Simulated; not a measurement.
# CaSi2N2: properties of a relaxed candidate

The task, for CaSi2N2: compute bands, density of states and charges.

Program: an electronic-structure code. Level of theory: DFT PBE, scalar-relativistic, plane waves, PAW. These are calculated values, not measurements.

3 further runs of the same task are left out: 1 that didn't finish, 2 set aside as unsound or not needed. Runs told in other sessions of the task aren't counted.

### 1 Starting point

Symmetry: I4/mmm, No. 139, tetragonal system. The conventional cell has a = 3.535 Å, b = 3.535 Å, c = 11.718 Å, α = 90.00°, β = 90.00°, γ = 90.00°. Around Ca (site symmetry 4/mmm) lie 10 Si at 3.35 to 3.63 Å and 8 N at 3.42 Å and 4 Ca at 3.54 Å. Si (site symmetry 4mm) is surrounded by 4 N at 1.90 Å. Around N (site symmetry -4m2) lie 4 Si at 1.90 Å.

Structure file:

```
Ca Si N
1.0
    -1.76756    1.76756    5.85921
     1.76756   -1.76756    5.85921
     1.76756    1.76756   -5.85921
Ca Si N
1 2 2
Cartesian
  0.0000 0.0000 0.0000
  0.0000 0.0000 3.6300
  0.0000 0.0000 8.0884
  0.0000 1.7676 2.9296
  1.7676 0.0000 2.9296
```

It is the end of an earlier relaxation with the same method, from a database cell with other species swapped in; it needn't be the stable form of this composition. At a tolerance of 0.05 Å it has space group I4/mmm (No. 139); it has 14.64 Å³/atom, an uncorrected energy of -0.24 eV/atom over the elements.

### 2 Static run: bands, density of states and charges

File input.yaml:

```yaml
crystal:
  lattice:
    - [-1.767556634, 1.767556634, 5.8592123147]
    - [1.767556634, -1.767556634, 5.8592123147]
    - [1.767556634, 1.767556634, -5.8592123147]
  atoms:
    - { symbol: Ca, position: [0.0, 0.0, 0.0] }
    - { symbol: Si, position: [0.3097671796, 0.3097671796, 0.0] }
    - { symbol: Si, position: [0.6902328204, 0.6902328204, 0.0] }
    - { symbol: "N", position: [0.75, 0.25, 0.5] }
    - { symbol: "N", position: [0.25, 0.75, 0.5] }
basis:
  ecutwfc: 420
kpoints:
  mp_grid: { grid: [14, 14, 14] }
  band_path:
    path:
      - [[0.0, 0.0, 0.0], [0.0, 0.0, 0.5], [0.25, 0.25, 0.25], [0.0, 0.5, 0.0], [0.0, 0.0, 0.0], [0.5, 0.5, -0.5], [0.2727514, 0.7272486, -0.2727514]]
      - [[-0.2727514, 0.2727514, 0.2727514], [0.0, 0.0, 0.0]]
      - [[0.0, 0.0, 0.5], [-0.04550281, 0.04550281, 0.5]]
      - [[0.5, 0.5, -0.04550281], [0.5, 0.5, -0.5]]
    npoints: 14
hamiltonian:
  xc: pbe
scf:
  occupations: { method: gaussian, width: 0.1 }
  n_extra_bands: 12
output:
  forces: true
  stress: true
  eigenvalues: true
  populations: true
  dos: { projected: true, de: 0.02, nscf_kmesh: { grid: [17, 17, 17] } }
  bader: true
  write_density: true
  write_potential: true
  elf: true
  volumetric_format: npy
```

On the command line:

```sh
dft run input.yaml --threads 1 --pin off --max-ram 2560MiB --backend cpu --events-out ev --progress --plain --runs-dir out
```

What it wrote:

```text
Warning: RAYON_NUM_THREADS=1 ignored (pool sized by the plan → 1); use --threads N
basis.fft_grid_basis auto: the FFT boxes are laid along the combinations [[1, -1, 0], [0, 1, 0], [1, 0, 1]] of the cell's own vectors, 4.999, 6.370 and 3.535 Å long. The dense box has 36×45×24 points. Along the cell's own vectors, as sized, it would have 45×45×45, 2.34 times as many. Of the 16 symmetry operations that the crystal satisfies within crystal.symmetry.tolerance (time reversal apart; of a slab, those that keep its plane) the dense box along the cell's own vectors carries 16, and the one as laid loses 14 of those. basis.fft_grid_basis: typed keeps the cell's own vectors: state it where this run's energies or levels are differenced outside the engine with another run's, or held beside a run that keeps those vectors. Those combinations have planes normal to reciprocal vector 3, as the cell's own vectors have. Each planar average written beside output.write_density, output.write_potential has a row for each plane of the box: 24. The volumetric files lie along those combinations, not along the cell's own vectors: a cube or XSF file states them, and fields.json those of NumPy files.
scf.n_extra_bands = 12 over 14 filled bands (N_el = 28.0): the run solves 26 bands
Engine: dft, x86_64-unknown-linux-gnu
Pseudopotentials: kind: paw
Pseudopotential: Ca, paw, valence charge 10, recommended cutoff 420 eV (normal), Ca.paw
Pseudopotential: Si, paw, valence charge 4, recommended cutoff 420 eV (normal), Si.paw
Pseudopotential: N, paw, valence charge 5, recommended cutoff 420 eV (normal), N.paw
Functional definition: PBE
  parameter kappa = 0.804
  parameter beta = 0.06672455060314922
  exchange = pbe_x(kappa = kappa, mu = beta*pi^2/3)
  correlation = pbe_c(beta = beta)
Crystal: 5 atoms, lattice volume = 73.223 Å³
Basis set: ecut = 420 eV, 1419 PW (Γ), FFT grids on a1−a2, a2, a1+a3, exchange–correlation on 72×90×48 points (8 copies of the dense FFT grid, shifted against one another)
Bands: 26, of which v1, the nominal top of the filled ones, is band 14 counted from 1 (13 counted from 0)
Symmetry: 16 space group operations
Space group: I4/mmm (ITA 139), of the structure as read, at distance tolerance 4.2e-5 Å
k-points: 244 of 2744
Non-local potential: Ca, projectors of the file, l = 0: 3, l = 1: 2, l = 2: 2
Non-local potential: Si, projectors of the file, l = 0: 2, l = 1: 2, l = 2: 2
Non-local potential: N, projectors of the file, l = 0: 2, l = 1: 2, l = 2: 1
PAW form: soft (Blöchl's): semilocal exchange-correlation on the pseudo side does not see the compensation charge
PAW one-centre angular grid: Ca, 110 points (default); XC on 64 Gauss nodes
PAW one-centre angular grid: Si, 110 points (default); XC on 64 Gauss nodes
PAW one-centre angular grid: N, 110 points (default); XC on 64 Gauss nodes
Initial density: superposition of atomic densities (neutral atoms: chi_scale 0, normalization atom), corrected by the library's trained network
Initial wavefunctions: pseudopotential atomic-orbital guess
Functional: x = pbe(κ = 0.804, μ = 0.2195149727645171), c = pbe(β = 0.06672455060314922)
SCF iter   1: F=—  HF=-3857.705247 eV  |F-HF|=—  |Δ(HF+E_count)|=         —  Δρ=5.77e-3  dr2=3.48e-2  ethr=1.77e-3  ⟨swp⟩=7.8  Hψ=39455  notcnv=0  defer=179
preconditioner: auto → Kerker (q_TF=auto, 2.324 Å⁻¹)  [metal: Δε(μ)=0.013 eV  Ē_g=11.811 eV  σ=0.100 eV  W_gap=0.07  n_scr=12 (ndim 8)  ℏωp=19.4 eV  f_vac=0.000  D(μ)=0.80/eV (n_scr^D=2)]
SCF iter   2: F=—  HF=-3857.702845 eV  |F-HF|=—  |Δ(HF+E_count)|=   2.40e-3  Δρ=3.31e-3  dr2=1.03e-2  ethr=1.24e-4  ⟨swp⟩=1.0  Hψ=8296  notcnv=0  defer=275
SCF iter   3: F=—  HF=-3857.702753 eV  |F-HF|=—  |Δ(HF+E_count)|=   9.18e-5  Δρ=6.53e-4  dr2=7.44e-4  ethr=3.68e-5  ⟨swp⟩=2.0  Hψ=5830  notcnv=0  defer=275
SCF iter   4: F=—  HF=-3857.702777 eV  |F-HF|=—  |Δ(HF+E_count)|=   2.46e-5  Δρ=2.80e-4  dr2=8.43e-5  ethr=2.66e-6  ⟨swp⟩=2.2  Hψ=6793  notcnv=0  defer=275
SCF iter   5: F=—  HF=-3857.702767 eV  |F-HF|=—  |Δ(HF+E_count)|=   1.07e-5  Δρ=1.49e-4  dr2=3.53e-5  ethr=3.01e-7  ⟨swp⟩=2.0  Hψ=7533  notcnv=0  defer=275
SCF iter   6: F=—  HF=-3857.702763 eV  |F-HF|=—  |Δ(HF+E_count)|=   4.10e-6  Δρ=2.63e-5  dr2=5.93e-7  ethr=1.26e-7  ⟨swp⟩=2.4  Hψ=6947  notcnv=0  defer=275
SCF iter   7: F=-3857.702762 eV  HF=-3857.702763 eV  |F-HF|=1.47e-8  |Δ(HF+E_count)|=   2.89e-8  Δρ=4.78e-6  dr2=3.35e-8  ethr=3.57e-10  ⟨swp⟩=13.3  Hψ=42990  notcnv=0
SCF 1 converged in 7 iterations: F = -3857.702762 eV  dr2 = 3.35e-8
NSCF: frozen V_eff on 130 k-points
NSCF: frozen V_eff on 405 k-points
SCF converged after 7 iterations
Free energy (F): -3857.702762 eV
Harris-Foulkes:  -3857.702763 eV  (|F-HF|=1.47e-8)
Internal energy: -3857.698399 eV  (E = F + TS)
E sigma→0 (E₀):  -3857.700581 eV
Entropy (-TS):   -0.004364 eV (-0.873 meV/atom)
Fermi energy:    9.655996 eV
--- Per-component energies (eV) ---
  E_band       = -107.725125
  E_kinetic    = 632.101331
  E_local      = -1311.936928  (includes V_loc(G=0)·N_el)
  E_nonlocal   = 203.439462
  E_hartree    = 449.167982
  E_xc         = -371.152336
  E_vxc        = -422.183438  (∫ρ·V_xc dr)
  E_paw        = -2138.069917  (= ΣΔE_a)
  E_vpaw       = -107.479727  (= ΣTr[D̂ρ^β])
  E_aug_tail   = 0.000198  (compensation charges beyond the density's cutoff)
  E_ewald      = -1321.248192
  E_smearing   = -0.004364  (= −TS)
  E_closure    = -0.000000  (closes the sum)
  Σ components = -3857.702762   (vs F -3857.702762, Δ=0.00e0)
--- Forces (eV/Å), atoms counted from 1 ---
  atom   1  Ca     0.00000000     0.00000000     0.00000000
  atom   2  Si     0.00000000     0.00000000    -0.00268089
  atom   3  Si     0.00000000    -0.00000000     0.00268089
  atom   4  N      0.00000000    -0.00000000     0.00000000
  atom   5  N      0.00000000    -0.00000000     0.00000000
  max |Σ_I F_I| component: 6.25e-17 eV/Å
--- Stress (GPa, compression-positive) ---
       -0.001851       0.000000       0.000000
        0.000000      -0.001851      -0.000000
        0.000000       0.000000      -0.005803
  P = ⅓ Tr σ = -0.0032 GPa (-0.032 kbar)
--- Band table (eV; the first three rows and the last of 244) ---
  k-point 0: bands = ["-32.8436", "-13.8892", "-13.7373", "-13.7373", "-9.7827", "-4.4225", "0.7235", "1.0664", "1.0664", "4.5474", "6.4256", "6.7027", "6.7027", "8.6369", "10.6335", "10.8694", "11.0798", "12.4242", "12.4242", "13.3427", "13.4147", "13.4147", "14.0745", "14.9674", "17.9560", "18.5692"]
  k-point 1: bands = ["-32.8420", "-13.8866", "-13.7472", "-13.7459", "-9.6907", "-4.6286", "0.5405", "1.1487", "1.4263", "4.6029", "6.1751", "6.2000", "6.8263", "8.9994", "10.6924", "10.9014", "10.9826", "12.2892", "12.4331", "12.6846", "13.3943", "13.6568", "14.6147", "15.6768", "17.7721", "18.2295"]
  k-point 2: bands = ["-32.8374", "-13.8794", "-13.7743", "-13.7701", "-9.4181", "-5.1131", "0.0773", "1.4093", "2.3636", "4.2688", "5.4607", "5.7634", "7.0260", "9.8707", "10.7109", "10.8710", "10.9647", "11.6344", "11.9347", "13.1152", "13.1728", "14.2618", "15.3039", "16.5469", "16.9136", "17.8046"]
  k-point 243: bands = ["-32.8436", "-13.8999", "-13.7374", "-13.7374", "-9.7459", "-4.4242", "0.3040", "1.0756", "1.0756", "6.5318", "6.7049", "6.7049", "6.7896", "7.2589", "8.5326", "10.3399", "11.6115", "11.6115", "12.4627", "13.3663", "14.2744", "15.8499", "15.8499", "16.0558", "16.0558", "16.7885"]
--- Löwdin populations: 5 sites ---
  site symbol       q [e]
     0     Ca      8.4986
     1     Si      3.5289
     2     Si      3.5289
     3      N      5.8883
     4      N      5.8883
  spilling = 0.023821 (of n_electrons = 28.000000)
--- Bader charges: 5 sites ---
  site symbol  charge [e]  shift [e]
     0     Ca      1.3140     0.0000
     1     Si      1.6440     0.0127
     2     Si      1.6440     0.0127
     3      N     -2.3010     0.0127
     4      N     -2.3010     0.0127
  estimated error of the sums over rays = 4.1e-4 e
```

Run time: 3.7 min. Hardware: 1 thread of Intel Xeon at 2.50GHz (Skylake/Cascade Lake), shared host; peak memory 0.76 GiB.

Site by site:

| atom | Löwdin electrons | Bader charge (e) | Bader volume (Å³) |
| --- | --- | --- | --- |
| Ca1 | 8.50 | +1.31 | 16.5 |
| Si2 | 3.53 | +1.64 | 14.0 |
| Si3 | 3.53 | +1.64 | 14.0 |
| N4 | 5.89 | -2.30 | 14.3 |
| N5 | 5.89 | -2.30 | 14.3 |

The Löwdin counts miss 0.67 of the 28 electrons, which the atomic orbitals do not span, so they are no charges.

From bands.tsv, the levels nearest the Fermi level at the path's corners, in eV from the Fermi level:

```tsv
point	band 11	band 12	band 13	band 14	band 15	band 16	band 17	band 18
Γ	-3.23	-2.95	-2.95	-1.02	0.98	1.21	1.42	2.77
X	-3.38	-1.82	-1.59	-1.59	0.59	1.36	1.64	1.99
P	-3.35	-1.94	-1.59	-1.59	0.93	0.93	2.23	2.27
N	-6.07	-5.94	-1.88	-1.50	0.29	2.16	2.16	3.04
Γ	-3.23	-2.95	-2.95	-1.02	0.98	1.21	1.42	2.77
M	-2.95	-2.95	-2.87	-2.40	-1.12	0.68	1.96	1.96
S	-6.06	-5.58	-1.78	-1.32	-0.11	2.21	2.22	2.92
S0	-6.06	-5.58	-1.78	-1.32	-0.11	2.21	2.22	2.92
Γ	-3.23	-2.95	-2.95	-1.02	0.98	1.21	1.42	2.77
X	-3.38	-1.82	-1.59	-1.59	0.59	1.36	1.64	1.99
R	-3.21	-1.87	-1.78	-1.62	0.67	1.44	1.63	2.01
G	-3.21	-1.87	-1.78	-1.62	0.67	1.44	1.63	2.01
M	-2.95	-2.95	-2.87	-2.40	-1.12	0.68	1.96	1.96
```

Counts of states by energy window (eV from the Fermi level), total and by projection:

```csv
from,to,total,Ca 4s,Si 3s,Si 3p,N 2p
-8,-7,1.47,0.02,0.16,0.36,0.84
-7,-6,1.52,0.02,0.14,0.37,0.90
-6,-5,1.88,0.03,0.10,0.42,1.19
-5,-4,1.32,0.05,0.05,0.23,0.89
-4,-3,1.96,0.14,0.09,0.48,1.10
-3,-2,2.07,0.10,0.12,0.60,1.10
-2,-1,1.45,0.07,0.18,0.54,0.49
-1,0,0.89,0.03,0.19,0.30,0.20
0,1,2.21,0.48,0.18,0.40,0.19
1,2,2.58,0.08,0.10,0.47,0.11
2,3,4.93,0.11,0.18,0.64,0.31
3,4,3.16,0.10,0.25,0.37,0.23
4,5,1.97,0.09,0.12,0.39,0.11
5,6,2.44,0.05,0.15,0.72,0.20
```

A further 15 or so states lie below the table's range.

Axes a, b and c in the maps are those of this run's conventional cell (a, b, c = 3.535, 3.535, 11.718 Å).

Density in a lattice plane of the grid's cell (edges 3.54 and 11.72 Å, at 0.000 of the third edge), which holds Ca and Si and N.

Values in e/Å³, 12 rows by 6 columns:
```
0.39 0.16 0.06 0.06 0.06 0.16
0.05 0.07 0.21 0.38 0.21 0.07
0.26 0.44 1.86 3.59 1.85 0.44
0.15 0.35 0.35 0.38 0.36 0.35
0.27 0.19 0.09 0.06 0.09 0.19
0.08 0.07 0.05 0.04 0.05 0.07
0.27 0.19 0.09 0.06 0.09 0.19
0.15 0.35 0.36 0.38 0.35 0.35
0.26 0.44 1.85 3.59 1.86 0.44
0.05 0.07 0.21 0.38 0.21 0.07
0.39 0.16 0.06 0.06 0.06 0.16
6.92 2.83 0.13 0.04 0.13 2.83
```
Columns run along the first of these edges and rows up along the second, over one cell in 6 and 12 even steps from the bottom left corner. Atoms in the plane (fractional): Ca at (0.00, 0.00), Si at (0.00, 0.31), Si at (0.00, 0.69), N at (0.50, 0.75), N at (0.50, 0.25).

ELF in the same plane.

Ten even steps from ' ' (0.01) to '@' (0.98):
```
%%%%::      --%%
..      ..      
    ..::--::..  
....==######==..
..==%%##  ##%%==
--::##%%##%%##::
##**++------++**
@@@@##--..--##@@
%%##++::  ::++##
----::      ::--
%%##++::  ::++##
@@@@##--..--##@@
##**++------++**
--::##%%##%%##::
..==%%##  ##%%==
....==######==..
    ..::--::..  
..      ..      
%%%%--      ::%%
##%%**      **%%
```
Columns run along the first of these edges and rows up along the second, over one cell in 8 and 20 even steps from the bottom left corner. Atoms in the plane (fractional): Ca at (0.00, 0.00), Si at (0.00, 0.31), Si at (0.00, 0.69), N at (0.50, 0.75), N at (0.50, 0.25).

Both are smooth fields of the valence electrons: close to the nuclei they are not physical.

The highest ELF values outside the cores: 0.98 beside Si, off the lines to its neighbours, 1.1 Å from Si; 0.88 on the N–Si line, 0.7 Å from N.

### 3 Changed: mp_grid.grid [9, 9, 9], occupations.method cold, occupations.width 0.005

File input.yaml:

```yaml
crystal:
  lattice:
    - [-1.767556634, 1.767556634, 5.8592123147]
    - [1.767556634, -1.767556634, 5.8592123147]
    - [1.767556634, 1.767556634, -5.8592123147]
  atoms:
    - { symbol: Ca, position: [0.0, 0.0, 0.0] }
    - { symbol: Si, position: [0.3097671796, 0.3097671796, 0.0] }
    - { symbol: Si, position: [0.6902328204, 0.6902328204, 0.0] }
    - { symbol: "N", position: [0.75, 0.25, 0.5] }
    - { symbol: "N", position: [0.25, 0.75, 0.5] }
basis:
  ecutwfc: 420
kpoints:
  mp_grid: { grid: [9, 9, 9] }
hamiltonian:
  xc: pbe
scf:
  occupations: { method: cold, width: 0.005 }
output:
  forces: true
  eigenvalues: true
  stress: true
```

On the command line:

```sh
dft run input.yaml --threads 1 --pin off --max-ram 2560MiB --backend cpu --events-out ev --progress --plain --runs-dir out
```

What it wrote, cut to the lines that bear on the results:

```text
Warning: RAYON_NUM_THREADS=1 ignored (pool sized by the plan → 1); use --threads N
[...]
[... 5 set-up lines as earlier in the session ...]
[...]
Crystal: 5 atoms, lattice volume = 73.223 Å³
Basis set: ecut = 420 eV, 1419 PW (Γ), FFT grids on a1+a3, a2+a3, a3, exchange–correlation on 48×48×90 points (8 copies of the dense FFT grid, shifted against one another)
Bands: 19, of which v1, the nominal top of the filled ones, is band 14 counted from 1 (13 counted from 0)
[... 2 set-up lines as earlier in the session ...]
k-points: 75 of 729
[...]
Free energy (F): -3857.704183 eV
[...]
E sigma→0 (E₀):  -3857.704171 eV
Entropy (-TS):   -0.000037 eV (-0.007 meV/atom)
Fermi energy:    9.589471 eV
[...]
--- Forces (eV/Å), atoms counted from 1 ---
  atom   1  Ca     0.00000000     0.00000000     0.00000000
  atom   2  Si     0.00000000    -0.00000000    -0.02077844
  atom   3  Si    -0.00000000     0.00000000     0.02077844
  atom   4  N     -0.00000000    -0.00000000     0.00000000
  atom   5  N     -0.00000000     0.00000000     0.00000000
[...]
--- Stress (GPa, compression-positive) ---
        0.079436       0.000000       0.000000
        0.000000       0.079436       0.000000
        0.000000       0.000000      -0.083833
  P = ⅓ Tr σ = 0.0250 GPa (0.250 kbar)
--- Band table (eV; the first three rows and the last of 75) ---
  k-point 0: bands = ["-32.8577", "-13.8999", "-13.7526", "-13.7526", "-9.7716", "-4.4131", "0.7291", "1.0783", "1.0783", "4.5426", "6.4318", "6.7135", "6.7135", "8.6506", "10.6227", "10.8642", "11.0812", "12.4142", "12.4142"]
[...]
```

Run time: 15 s. Hardware: 1 thread of Intel Xeon at 2.50GHz (Skylake/Cascade Lake), shared host; peak memory 0.39 GiB.

| run | ending | energy change | pressure (GPa) | gap (eV) | force (eV/Å) | cycles | time |
| --- | --- | --- | --- | --- | --- | --- | --- |
| step 2 | converged | 0 | 0.0 | 0.00 | 0.00 | 7 | 3.7 min |
| variant | converged | -0.7 meV/atom (σ→0) | 0.0 | 0.00 | 0.02 | 7 | 15 s |

Changing the k-point mesh and smearing moves the energy by -0.7 meV/atom (σ→0 values). More than one kind of setting changed, and this run alone doesn't tell their shares apart.

### 4 Results

| quantity | value |
| --- | --- |
| gap | none (metal) |
| states at the Fermi level | 0.91 per eV per cell |
| Bader charges | Ca +1.31, Si +1.64, N -2.30 e |

**Reading.** There is no gap at this level. Of the projected weight within 0.25 eV of the Fermi level, the largest part is Si 3p (28 %) and N 2p (26 %). The projections leave out shells that the potentials don't hold, such as empty d states. Bader charges reach 2.3 e, so charge transfer in this metal is strong. The final runs have no spin polarisation, so a magnetic state may lie lower.
